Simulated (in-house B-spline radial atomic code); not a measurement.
# Nd: a fraction of an electron moved 6s → 6p, part 2 of 2

Aim: the energy of Nd as a fraction of an electron is moved 6s → 6p, to see how far it bends away from a straight line.

Calculated with an in-house B-spline radial atomic code; non-relativistic BLYP, spin-polarised. Aim: the energy of Nd as a fraction of an electron is moved 6s → 6p, to see how far it bends away from a straight line. The steps go on from the part before.

**7. 0.625 electron moved 6s → 6p**

Input settings:

```ini
Z = 60
electrons = 60.0
configuration = [Xe] 4f4 6s1.375 6p0.625
hamiltonian = nr
method = b88,lyp
spin_polarised = True
```

From the record:

```text
status: converged
scf [iteration, energy, orbital gradient]:
  - [1, -9269.35815551, 0.737]
  - [2, -9270.49269475, 0.723]
  - [3, -9286.71873878, 0.0982]
  - [4, -9287.09840493, 0.0333]
  - [5, -9287.13315518, 0.0247]
  - [6, -9287.14629412, 0.00429]
  - [7, -9287.14742572, 0.00191]
  - [8, -9287.14761133, 0.000143]
  - [9, -9287.14761201, 1.13e-05]
  - [10, -9287.14761202, 1.14e-06]
  - [11, -9287.14761202, 9.91e-08]
energy [hartree]: {"total": -9287.14761202, "kinetic": 9284.56547082, "nuclear": -22011.1748223, "coulomb": 3654.65955303, "xc": -215.197813519}
orbitals [hartree, bohr; first row names the columns]:
  - ["name", "occ", "eps", "<r>"]
  - ["1s up", 1.0, -1511.2927, 0.025299]
  - ["1s down", 1.0, -1511.2924, 0.025299]
  - ["2s up", 1.0, -236.81428, 0.10811]
  - ["2s down", 1.0, -236.81315, 0.10811]
  - ["2p up", 3.0, -224.46376, 0.091803]
  - ["2p down", 3.0, -224.46307, 0.091802]
  - ["3s up", 1.0, -51.226382, 0.28168]
  - ["3s down", 1.0, -51.176796, 0.28152]
  - ["3p up", 3.0, -45.828434, 0.27146]
  - ["3p down", 3.0, -45.782873, 0.27129]
  - ["3d up", 5.0, -35.767043, 0.24256]
  - ["3d down", 5.0, -35.733595, 0.24236]
  - ["4s up", 1.0, -10.075728, 0.63991]
  - ["4s down", 1.0, -9.9615878, 0.63986]
  - ["4p up", 3.0, -8.0321465, 0.65812]
  - ["4p down", 3.0, -7.9181779, 0.65813]
  - ["4d up", 5.0, -4.4296111, 0.70623]
  - ["4d down", 5.0, -4.3164394, 0.70676]
  - ["5s up", 1.0, -1.3667708, 1.5506]
  - ["5s down", 1.0, -1.3083319, 1.569]
  - ["5p up", 3.0, -0.82541588, 1.7565]
  - ["5p down", 3.0, -0.77888595, 1.7843]
  - ["4f up", 4.0, -0.21969187, 1.0169]
  - ["6s up", 1.0, -0.13630681, 4.5303]
  - ["6s down", 0.375, -0.11737026, 4.6252]
  - ["6p up", 0.625, -0.059074517, 5.9302]
sum_r [bohr^k]: {"-1": 366.8529, "1": 45.50782, "2": 101.064}
energy_minus_base [hartree]: 0.0399755033
```

Run time: 0.12 s. Hardware: 1 thread, shared host.

**8. 0.75 electron moved 6s → 6p**

Input settings:

```ini
Z = 60
electrons = 60.0
configuration = [Xe] 4f4 6s1.25 6p0.75
hamiltonian = nr
method = b88,lyp
spin_polarised = True
```

From the record:

```text
status: converged
scf [iteration, energy, orbital gradient]:
  - [1, -9269.33177598, 0.737]
  - [2, -9270.49084884, 0.723]
  - [3, -9286.70966207, 0.0975]
  - [4, -9287.09079812, 0.0333]
  - [5, -9287.12615956, 0.0247]
  - [6, -9287.13915996, 0.00433]
  - [7, -9287.14030543, 0.00193]
  - [8, -9287.14049385, 0.000164]
  - [9, -9287.14049461, 1.28e-05]
  - [10, -9287.14049462, 1.39e-06]
  - [11, -9287.14049462, 1.12e-07]
energy [hartree]: {"total": -9287.14049462, "kinetic": 9284.55943617, "nuclear": -22010.9360538, "coulomb": 3654.43315476, "xc": -215.197031753}
orbitals [hartree, bohr; first row names the columns]:
  - ["name", "occ", "eps", "<r>"]
  - ["1s up", 1.0, -1511.2966, 0.025299]
  - ["1s down", 1.0, -1511.2962, 0.025299]
  - ["2s up", 1.0, -236.81814, 0.10811]
  - ["2s down", 1.0, -236.81698, 0.10811]
  - ["2p up", 3.0, -224.46762, 0.091803]
  - ["2p down", 3.0, -224.46688, 0.091802]
  - ["3s up", 1.0, -51.230249, 0.28168]
  - ["3s down", 1.0, -51.180614, 0.28152]
  - ["3p up", 3.0, -45.832302, 0.27146]
  - ["3p down", 3.0, -45.78669, 0.27129]
  - ["3d up", 5.0, -35.770911, 0.24256]
  - ["3d down", 5.0, -35.737416, 0.24236]
  - ["4s up", 1.0, -10.07962, 0.63991]
  - ["4s down", 1.0, -9.9653778, 0.63986]
  - ["4p up", 3.0, -8.0360405, 0.65812]
  - ["4p down", 3.0, -7.9219638, 0.65813]
  - ["4d up", 5.0, -4.4335129, 0.70624]
  - ["4d down", 5.0, -4.320212, 0.70676]
  - ["5s up", 1.0, -1.3707077, 1.5505]
  - ["5s down", 1.0, -1.3119105, 1.5688]
  - ["5p up", 3.0, -0.82927898, 1.7563]
  - ["5p down", 3.0, -0.78234874, 1.7836]
  - ["4f up", 4.0, -0.22360205, 1.0167]
  - ["6s up", 1.0, -0.13964049, 4.5164]
  - ["6s down", 0.25, -0.11725853, 4.5997]
  - ["6p up", 0.75, -0.061758675, 5.8751]
sum_r [bohr^k]: {"-1": 366.8489, "1": 45.6058, "2": 102.198}
energy_minus_base [hartree]: 0.0470929021
```

It took 0.12 s on 1 thread, shared host.

**9. 0.875 electron moved 6s → 6p**

Input settings:

```ini
Z = 60
electrons = 60.0
configuration = [Xe] 4f4 6s1.125 6p0.875
hamiltonian = nr
method = b88,lyp
spin_polarised = True
```

From the record:

```text
status: converged
scf [iteration, energy, orbital gradient]:
  - [1, -9269.30565929, 0.737]
  - [2, -9270.48974138, 0.723]
  - [3, -9286.7008777, 0.0973]
  - [4, -9287.0835498, 0.0333]
  - [5, -9287.11960471, 0.0247]
  - [6, -9287.13241321, 0.00437]
  - [7, -9287.1335771, 0.00196]
  - [8, -9287.13376876, 0.000185]
  - [9, -9287.13376959, 1.36e-05]
  - [10, -9287.13376959, 1.65e-06]
  - [11, -9287.13376959, 1.16e-07]
energy [hartree]: {"total": -9287.13376959, "kinetic": 9284.55371857, "nuclear": -22010.7057202, "coulomb": 3654.21515121, "xc": -215.196919145}
orbitals [hartree, bohr; first row names the columns]:
  - ["name", "occ", "eps", "<r>"]
  - ["1s up", 1.0, -1511.3003, 0.025299]
  - ["1s down", 1.0, -1511.2999, 0.025299]
  - ["2s up", 1.0, -236.82186, 0.10811]
  - ["2s down", 1.0, -236.82066, 0.10811]
  - ["2p up", 3.0, -224.47133, 0.091803]
  - ["2p down", 3.0, -224.47056, 0.091802]
  - ["3s up", 1.0, -51.233976, 0.28168]
  - ["3s down", 1.0, -51.18429, 0.28152]
  - ["3p up", 3.0, -45.83603, 0.27146]
  - ["3p down", 3.0, -45.790365, 0.27129]
  - ["3d up", 5.0, -35.774638, 0.24256]
  - ["3d down", 5.0, -35.741094, 0.24236]
  - ["4s up", 1.0, -10.083373, 0.63991]
  - ["4s down", 1.0, -9.9690267, 0.63986]
  - ["4p up", 3.0, -8.0397961, 0.65812]
  - ["4p down", 3.0, -7.9256085, 0.65813]
  - ["4d up", 5.0, -4.4372768, 0.70624]
  - ["4d down", 5.0, -4.3238432, 0.70675]
  - ["5s up", 1.0, -1.37451, 1.5504]
  - ["5s down", 1.0, -1.3153416, 1.5687]
  - ["5p up", 3.0, -0.8330027, 1.756]
  - ["5p down", 3.0, -0.78565382, 1.7829]
  - ["4f up", 4.0, -0.22737552, 1.0166]
  - ["6s up", 1.0, -0.14293739, 4.5026]
  - ["6s down", 0.125, -0.11629973, 4.5639]
  - ["6p up", 0.875, -0.064409934, 5.8212]
sum_r [bohr^k]: {"-1": 366.8451, "1": 45.69608, "2": 103.2069}
energy_minus_base [hartree]: 0.0538179296
```

It took 0.12 s on 1 thread, shared host.

**10. 1 electron moved 6s → 6p**

Input settings:

```ini
Z = 60
electrons = 60.0
configuration = [Xe] 4f4 6s1 6p1
hamiltonian = nr
method = b88,lyp
spin_polarised = True
```

From the record:

```text
status: converged
scf [iteration, energy, orbital gradient]:
  - [1, -9269.27997153, 0.737]
  - [2, -9270.4894343, 0.723]
  - [3, -9286.69215732, 0.098]
  - [4, -9287.07675629, 0.0334]
  - [5, -9287.11371255, 0.0247]
  - [6, -9287.12626826, 0.00443]
  - [7, -9287.12745491, 0.00199]
  - [8, -9287.12765007, 0.000203]
  - [9, -9287.12765092, 1.35e-05]
  - [10, -9287.12765092, 1.86e-06]
  - [11, -9287.12765092, 1.27e-07]
energy [hartree]: {"total": -9287.12765092, "kinetic": 9284.54843225, "nuclear": -22010.4813071, "coulomb": 3654.00290006, "xc": -215.197676145}
orbitals [hartree, bohr; first row names the columns]:
  - ["name", "occ", "eps", "<r>"]
  - ["1s up", 1.0, -1511.3039, 0.025299]
  - ["1s down", 1.0, -1511.3034, 0.025299]
  - ["2s up", 1.0, -236.82547, 0.10811]
  - ["2s down", 1.0, -236.82424, 0.10811]
  - ["2p up", 3.0, -224.47495, 0.091803]
  - ["2p down", 3.0, -224.47413, 0.091802]
  - ["3s up", 1.0, -51.237606, 0.28168]
  - ["3s down", 1.0, -51.187869, 0.28152]
  - ["3p up", 3.0, -45.839661, 0.27146]
  - ["3p down", 3.0, -45.793942, 0.27129]
  - ["3d up", 5.0, -35.778268, 0.24256]
  - ["3d down", 5.0, -35.744674, 0.24236]
  - ["4s up", 1.0, -10.087032, 0.63991]
  - ["4s down", 1.0, -9.9725789, 0.63986]
  - ["4p up", 3.0, -8.0434571, 0.65812]
  - ["4p down", 3.0, -7.9291563, 0.65812]
  - ["4d up", 5.0, -4.4409464, 0.70624]
  - ["4d down", 5.0, -4.3273772, 0.70675]
  - ["5s up", 1.0, -1.3782252, 1.5503]
  - ["5s down", 1.0, -1.3186723, 1.5684]
  - ["5p up", 3.0, -0.83663654, 1.7558]
  - ["5p down", 3.0, -0.78882888, 1.782]
  - ["4f up", 4.0, -0.23105759, 1.0165]
  - ["6s up", 1.0, -0.14627118, 4.4883]
  - ["6p up", 1.0, -0.067074316, 5.7668]
sum_r [bohr^k]: {"-1": 366.8414, "1": 45.78026, "2": 104.1098}
energy_minus_base [hartree]: 0.0599365962
```

Wall time 0.12 s (1 thread, shared host).

**11. Energy against the fraction**

What follows sums up all 2 parts.

| fraction | energy change (eV) | less the straight line (eV) | level 6s down (eV) | level 6p up (eV) | sum of <r²> (bohr²) |
| --- | --- | --- | --- | --- | --- |
| 0 | 0.0000 | 0.0000 | -3.086 | empty | 92.890 |
| 0.125 | 0.2319 | 0.0280 | -3.120 | -1.292 | 94.936 |
| 0.25 | 0.4569 | 0.0492 | -3.148 | -1.375 | 96.750 |
| 0.375 | 0.6748 | 0.0632 | -3.170 | -1.456 | 98.360 |
| 0.5 | 0.8853 | 0.0698 | -3.185 | -1.533 | 99.791 |
| 0.625 | 1.0878 | 0.0684 | -3.194 | -1.607 | 101.06 |
| 0.75 | 1.2815 | 0.0582 | -3.191 | -1.681 | 102.20 |
| 0.875 | 1.4645 | 0.0374 | -3.165 | -1.753 | 103.21 |
| 1 | 1.6310 | 0.0000 | empty | -1.825 | 104.11 |

**Reading.** From fraction 0 to 1 the energy changes by 1.631 eV. It bulges over the straight line by up to 0.07 eV (at 0.5). Slater's transition state, the slope from the orbital energies at fraction 0.5 (Janak's theorem), gives 1.653 eV for the whole step.
